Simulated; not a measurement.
# Tl2S3: the cost of one run

Program: an electronic-structure code. Level of theory: DFT PBE, scalar-relativistic, plane waves, PAW. These are calculated values, not measurements.

### Step 1. The structure to begin with

Symmetry: C2/m, No. 12, monoclinic system. The conventional cell has a = 6.084 Å, b = 5.919 Å, c = 6.280 Å, α = 90.00°, β = 104.25°, γ = 90.00°. Around Tl (site symmetry m) lie 6 S at 2.82 to 3.22 Å. S (site symmetry m) is surrounded by 1 S at 1.68 Å. Around S (site symmetry 2/m) lie 2 S at 1.68 Å.

Structure file:

```
Tl S
1.0
     3.04213   -2.95964    0.00000
     3.04213    2.95964    0.00000
    -1.54540    0.00000    6.08713
Tl S
2 3
Cartesian
  -0.0707 0.0000 4.8630
  4.6096 0.0000 1.2241
  3.1244 0.0000 4.4953
  1.4145 0.0000 1.5918
  2.2694 0.0000 3.0436
```

A structure generator made this guess: species swapped into a database cell of Mg2C3 (C2/m, No. 12), with Tl on the Mg sites and S on the C sites. Its size is a rough estimate.

### Step 2. A first look at the guess

Input file input.yaml:

```yaml
crystal:
  lattice:
    - [3.04212933, -2.95963728, 0.0]
    - [3.04212933, 2.95963728, 0.0]
    - [-1.54540223, 0.0, 6.08712563]
  atoms:
    - { symbol: Tl, position: [0.19129999, 0.19129999, 0.7989] }
    - { symbol: Tl, position: [0.80870001, 0.80870001, 0.2011] }
    - { symbol: S, position: [0.70109998, 0.70109998, 0.73849999] }
    - { symbol: S, position: [0.29890002, 0.29890002, 0.26150001] }
    - { symbol: S, position: [0.5, 0.5, 0.5] }
basis:
  ecutwfc: 420
kpoints:
  mp_grid: { grid: [4, 4, 4] }
hamiltonian:
  xc: pbe
scf:
  occupations: { method: gaussian, width: 0.1 }
  lower_state_search: "off"
output:
  forces: true
  stress: true
  eigenvalues: true
```

Started as:

```sh
dft run input.yaml --threads 1 --pin off --max-ram 2560MiB --backend cpu --events-out ev --progress --plain --runs-dir out
```

Q: Estimate wall time and peak memory on 1 thread of Arm Neoverse V1, shared host.

About 4.6 s, with a peak of 0.35 GiB.
